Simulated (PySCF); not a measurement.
# C5H4Cl2O2: a tour of settings

Aim: see how C5H4Cl2O2 (`C#CC(=O)OCC(Cl)Cl`) answers to the choice of functional, basis, grid and SCF options, and what happens with inputs that are wrong on purpose.

Computed with PySCF 2.14.0, with density-fitted response routines of our own, on a single molecule in the gas phase. Atoms are numbered from 0 throughout.

## (1) Starting geometry

13 atoms, charge 0, multiplicity 1; geometry from: GFN2-xTB.

Bonds of the start (Å): C0–C1 1.20, C1–C2 1.44, C2–O3 1.20, C2–O4 1.34, O4–C5 1.41, C5–C6 1.53, C6–Cl7 1.78, C6–Cl8 1.77, C0–H9 1.05, C5–H10 1.09, C5–H11 1.10, C6–H12 1.09.

## (2) Spin-spin couplings: B3LYP/def2-SVP

The job: settings as JSON, then the geometry in Å.

```
{"job": {"kind": "j", "xc": "B3LYP", "basis": "def2-SVP"}, "charge": 0, "multiplicity": 1}
C      3.150060     1.630988    -0.513361
C      2.167421     0.949597    -0.608531
C      0.993934     0.135850    -0.795078
O      0.555296    -0.202853    -1.861835
O      0.457460    -0.199259     0.391492
C     -0.696849    -1.014721     0.355112
C     -1.921188    -0.247307    -0.135845
Cl    -2.213897     1.168113     0.899525
Cl    -3.325327    -1.327716    -0.097542
H      4.008238     2.229525    -0.415680
H     -0.849033    -1.359404     1.379625
H     -0.534266    -1.867947    -0.314995
H     -1.796238     0.105621    -1.161862
```

With the program's defaults for keys left out, this is: B3LYP/def2-SVP indirect spin-spin coupling, non-relativistic, gas phase.

The run is started by

```console
OMP_NUM_THREADS=1 python probes_run.py task.json out
```

The driver reads the jobs from task.json and runs them one after another.

The program printed:

```text
coarse grid: 13336 points
cycle   1  E = -1262.8205784738  dE =  1.457e+00  |g| = 9.961e-01  |ddm| = 4.250e+00
cycle   2  E = -1262.2813085708  dE =  5.393e-01  |g| = 1.916e+00  |ddm| = 2.728e+00
cycle   3  E = -1262.9912490208  dE = -7.099e-01  |g| = 3.721e-01  |ddm| = 1.944e+00
cycle   4  E = -1263.0174730927  dE = -2.622e-02  |g| = 1.181e-01  |ddm| = 4.205e-01
cycle   5  E = -1263.0198732011  dE = -2.400e-03  |g| = 2.978e-02  |ddm| = 1.052e-01
cycle   6  E = -1263.0200918502  dE = -2.186e-04  |g| = 6.634e-03  |ddm| = 3.455e-02
cycle   7  E = -1263.0201000397  dE = -8.189e-06  |g| = 3.143e-03  |ddm| = 8.246e-03
final grid: 123440 points
cycle   8  E = -1263.1884525129  dE = -1.925e-05  |g| = 9.249e-03  |ddm| = 3.724e-02
cycle   9  E = -1263.1883722144  dE =  8.030e-05  |g| = 2.007e-02  |ddm| = 2.481e-02
cycle  10  E = -1263.1884725076  dE = -1.003e-04  |g| = 2.209e-03  |ddm| = 1.715e-02
cycle  11  E = -1263.1884736620  dE = -1.154e-06  |g| = 4.097e-04  |ddm| = 2.147e-03
cycle  12  E = -1263.1884736961  dE = -3.410e-08  |g| = 1.535e-04  |ddm| = 4.908e-04
cycle  13  E = -1263.1884736995  dE = -3.405e-09  |g| = 8.381e-05  |ddm| = 1.698e-04
cycle  14  E = -1263.1884737009  dE = -1.362e-09  |g| = 1.811e-05  |ddm| = 8.586e-05
cycle  15  E = -1263.1884737010  dE = -7.503e-11  |g| = 3.481e-06  |ddm| = 1.990e-05
converged SCF energy = -1263.1884737010

Indirect spin-spin couplings (Hz)
  i      j    bonds     total        FC       PSO       DSO        SD
  0 C    9 H    1    348.530   350.125    -2.091     0.496         -
  0 C   11 H    5      0.207     0.247     0.219    -0.258         -
  1 C    9 H    2     41.335    37.685     4.813    -1.162         -
  1 C   10 H    4     -0.291    -0.254     0.216    -0.254         -
  1 C   11 H    4     -1.175    -1.138     0.183    -0.220         -
  1 C   12 H    5      0.219     0.183     0.067    -0.031         -
  2 C    9 H    3      6.425     6.486     0.292    -0.353         -
  2 C   10 H    3     10.207    10.392     0.268    -0.453         -
  2 C   11 H    3      3.198     3.377    -0.356     0.176         -
  3 O    9 H    4      1.251     1.373    -0.306     0.184         -
  3 O   11 H    4     -0.377    -0.515     0.331    -0.193         -
  4 O    9 H    4      0.957     0.939    -0.111     0.129         -
  4 O   10 H    2    -14.794   -14.335    -0.386    -0.073         -
  4 O   11 H    2     -0.766    -0.232    -0.537     0.003         -
  4 O   12 H    3     -0.748    -0.631    -0.049    -0.068         -
  5 C    9 H    5     -0.299    -0.214     0.155    -0.239         -
  5 C   10 H    1    215.532   214.577    -0.284     1.239         -
  5 C   11 H    1    187.062   186.005    -0.206     1.262         -
  5 C   12 H    2     -3.916    -4.009    -0.088     0.181         -
  6 C    9 H    6     -0.239    -0.218     0.122    -0.143         -
  6 C   10 H    2     -9.061    -9.206    -0.063     0.209         -
  6 C   11 H    2     -0.025    -0.338     0.050     0.263         -
  6 C   12 H    1    233.506   232.518    -0.449     1.438         -
  9 H   10 H    6     -0.267    -0.011     0.532    -0.788         -
  9 H   11 H    6     -0.423    -0.111     0.587    -0.900         -
  9 H   12 H    7     -0.173     0.008     0.379    -0.560         -
 10 H   11 H    2    -10.634   -10.649     1.483    -1.469         -
 10 H   12 H    3      6.893     7.517     1.680    -2.303         -
 11 H   12 H    3      2.294     1.702     0.020     0.572         -
```

Wall time 18 s (1 thread of Arm Neoverse V2, shared host); peak memory 0.79 GiB.

The basis is not made for couplings: without tight functions at the nuclei these values are rough.

Couplings of 1 Hz or more, nine at most for each number of bonds, with means over like pairs (isotopes 13C, 1H, 17O):

```csv
pair,bonds,J (Hz),Fermi contact (Hz)
C0–H9,1,348.5,350.1
C6–H12,1,233.5,232.5
C5–H10,1,201.3,200.3
C1–H9,2,41.3,37.7
H10–H11,2,-10.6,-10.6
O4–H10,2,-7.8,-7.3
C6–H10,2,-4.5,-4.8
C5–H12,2,-3.9,-4.0
C2–H10,3,6.7,6.9
C2–H9,3,6.4,6.5
H10–H12,3,4.6,4.6
O3–H9,4,1.3,1.4
```

The spin-dipole term was not solved, so all couplings lack that part.

The response was solved for the nuclei of H alone, so couplings that need other nuclei can be missing.

Quadrupole couplings from the field gradients of the same density:

```csv
atom,isotope,eQq/h (MHz),η
Cl7,35Cl,-71.5,0.04
Cl8,35Cl,-71.3,0.04
O4,17O,-9.674,0.36
O3,17O,9.385,0.13
```

## (3) Shielding tensors: PBE0/cc-pVDZ

Settings changed since step 2:

```diff
@@ -1,2 +1,2 @@
-{"job": {"kind": "j", "xc": "B3LYP", "basis": "def2-SVP"}, "charge": 0, "multiplicity": 1}
+{"job": {"kind": "nmr", "xc": "PBE0", "basis": "cc-pVDZ", "pop": true, "scf": {"conv": 1e-07, "guess": "huckel"}}, "charge": 0, "multiplicity": 1}
 C      3.150060     1.630988    -0.513361
```

Method: GIAO PBE0/cc-pVDZ NMR shielding, non-relativistic, gas phase.

The program printed:

```text
final grid: 123440 points
cycle   1  E = -1252.4127931991  dE =  6.683e+00  |g| = 6.707e+00  |ddm| = 1.565e+01
cycle   2  E = -1239.7672887546  dE =  1.265e+01  |g| = 7.636e+00  |ddm| = 9.281e+01
cycle   3  E = -1262.1927702557  dE = -2.243e+01  |g| = 1.634e+00  |ddm| = 9.301e+01
cycle   4  E = -1261.9083349808  dE =  2.844e-01  |g| = 2.066e+00  |ddm| = 5.254e+00
cycle   5  E = -1263.0367034063  dE = -1.128e+00  |g| = 2.733e-01  |ddm| = 3.135e+00
cycle   6  E = -1263.0487909859  dE = -1.209e-02  |g| = 1.527e-01  |ddm| = 6.512e-01
cycle   7  E = -1263.0533603087  dE = -4.569e-03  |g| = 6.377e-02  |ddm| = 3.019e-01
cycle   8  E = -1263.0540475354  dE = -6.872e-04  |g| = 2.727e-02  |ddm| = 1.139e-01
cycle   9  E = -1263.0542071393  dE = -1.596e-04  |g| = 8.476e-03  |ddm| = 3.913e-02
cycle  10  E = -1263.0542216557  dE = -1.452e-05  |g| = 2.141e-03  |ddm| = 1.314e-02
cycle  11  E = -1263.0542226056  dE = -9.499e-07  |g| = 6.389e-04  |ddm| = 3.393e-03
cycle  12  E = -1263.0542227004  dE = -9.474e-08  |g| = 1.355e-04  |ddm| = 1.107e-03
converged SCF energy = -1263.0542227004

GIAO shielding tensors (ppm)
atom      isotropic    diamagn.    paramagn.     s11        s22        s33       span
  0 C      120.898     266.970    -146.072     54.256     70.067    238.372    184.116
  1 C      125.585     240.863    -115.278     35.356     48.338    293.063    257.707
  2 C       48.202     255.883    -207.682    -44.883     91.548     97.940    142.823
  3 O      -83.908     403.757    -487.665   -344.250   -222.233    314.759    659.009
  4 O      135.353     393.649    -258.296    -33.517    209.101    230.475    263.992
  5 C      129.027     243.599    -114.572     98.614    128.226    160.241     61.626
  6 C      116.863     245.994    -129.131     70.278    134.084    146.227     75.950
  7 Cl     751.293    1146.338    -395.045    552.672    668.239   1032.969    480.296
  8 Cl     756.566    1144.449    -387.883    519.603    708.935   1041.160    521.557
  9 H       29.610      33.860      -4.250     25.065     25.351     38.414     13.350
 10 H       27.843      29.168      -1.324     23.275     28.994     31.261      7.985
 11 H       27.022      29.745      -2.723     22.496     28.583     29.986      7.490
 12 H       25.506      29.998      -4.492     21.428     24.790     30.301      8.873
```

It took 28 s on 1 thread of Arm Neoverse V2, shared host; peak memory 0.7 GiB.

The references, computed at this level on geometries of the same kind, shield at (ppm): 1H TMS 31.75, 13C TMS 199.1, 17O H2O 345.0. Their shielding less the atom's gives the shift. The references are single molecules in the gas phase, so shifts against H2O, NH3, PH3, H3PO4 or CFCl3 are not on the usual liquid scales and can be off by tens of ppm. Atoms listed in one row are averaged.

```csv
atoms,environment,σ (ppm),δ (ppm)
C2,ester carbonyl carbon,48.2,150.9
C6,sp3 CH bonded to 2 Cl,116.9,82.3
C0,terminal alkyne carbon,120.9,78.2
C1,alkyne carbon,125.6,73.5
C5,sp3 CH2 bonded to O,129.0,70.1
H12,hydrogen on an sp3 CH bonded to 2 Cl,25.51,6.24
"H10, H11",hydrogen on an sp3 CH2 bonded to O,27.43,4.31
H9,hydrogen on a terminal alkyne carbon,29.61,2.14
O3,ester carbonyl oxygen,-83.9,428.9
O4,ester alkoxy oxygen,135.4,209.7
"Cl7, Cl8",chlorine bonded to C,754,–
```

Charges from the same density, by scheme (e):

```csv
atoms,Mulliken,IAO,Hirshfeld,ESP fit
C0,-0.32,-0.15,-0.05,-0.15
C1,0.53,-0.07,-0.05,-0.34
C2,0.04,0.51,0.22,0.85
O3,-0.23,-0.42,-0.22,-0.46
O4,-0.25,-0.31,-0.08,-0.29
C5,0.20,-0.07,0.00,-0.12
C6,-0.22,-0.10,0.03,-0.41
"Cl7, Cl8",-0.04,-0.07,-0.05,-0.01
```

Mayer bond orders: C0–C1 2.33, C1–C2 0.85, C2–O3 2.08, C2–O4 1.19, O4–C5 0.98, C5–C6 0.98, C6–Cl7 1.05, C6–Cl8 1.05.

Orbitals, density, ELF and potential are computed afterwards from the orbital file.

Frontier orbitals at PBE0/cc-pVDZ, with the share of their density that lies nearest to each atom:

```csv
orbital,energy (eV),lies on
HOMO,-8.42,"O3 36 %; C0, C1 about 14 % each; Cl7 12 %"
LUMO,-1.55,"C0, C2 about 26 % each; O3 20 %; C1 13 %"
```

ELF in a plane through or near 6 of the atoms.

Ten even steps from '0' (0.00) to '9' (1.00):
```
0000000000000000000000000000
0000000000000000000000000000
0000000000000002332100000000
0000000000000025776410000000
0000000000000158998620000000
0000000000000168648500000000
0000222443100027666002200000
0003886566300002684158620000
0007998587521101425689740000
0006995482875523827633730000
0002786683953534874624630000
0000025776754216730798510000
0000014554343009970587300000
0000001221011009990143100000
0000000000000009980000000000
0000000000000004630000000000
0000000000000000000000000000
0000000000000000000000000000
0000000000000000000000000000
0000000000000000000000000000
```
The map spans 14.3 Å across and 9.4 Å up, centred on the molecule. Atoms in the plane (x, y in Å): C0 (-3.5, 0.3), C1 (-2.4, 0.0), C2 (-1.0, -0.4), C6 (1.9, 0.5), Cl8 (3.6, 0.0), H11 (1.2, -1.5).

log10 of the density (e/Å³) in the same plane.

Ten even steps from '0' (-4.0) to '9' (1.2):
```
0000000000000000010000000000
0000000000000012222100000000
0000000000000134444320000000
0000000000000245665431000000
0000001111001356777542000000
0000122332212457887543210000
0002344544433456777554431000
0013556665544446777666542000
0024677777655556787777643000
0024678989777766887898653100
0013567889888777777798653000
0002345667777767765677542000
0001234555666657765565431000
0000123444455456764444320000
0000001222233345543222100000
0000000001111223432110000000
0000000000000011110000000000
0000000000000000000000000000
0000000000000000000000000000
0000000000000000000000000000
```
The map spans 14.3 Å across and 9.4 Å up, centred on the molecule. Atoms in the plane (x, y in Å): C0 (-3.5, 0.3), C1 (-2.4, 0.0), C2 (-1.0, -0.4), C6 (1.9, 0.5), Cl8 (3.6, 0.0), H11 (1.2, -1.5).

On the surface of density 0.002 e/bohr³ the electrostatic potential runs from -1.17 V near O3 to 1.88 V near H9.

(Continued in part 2 of 2.)
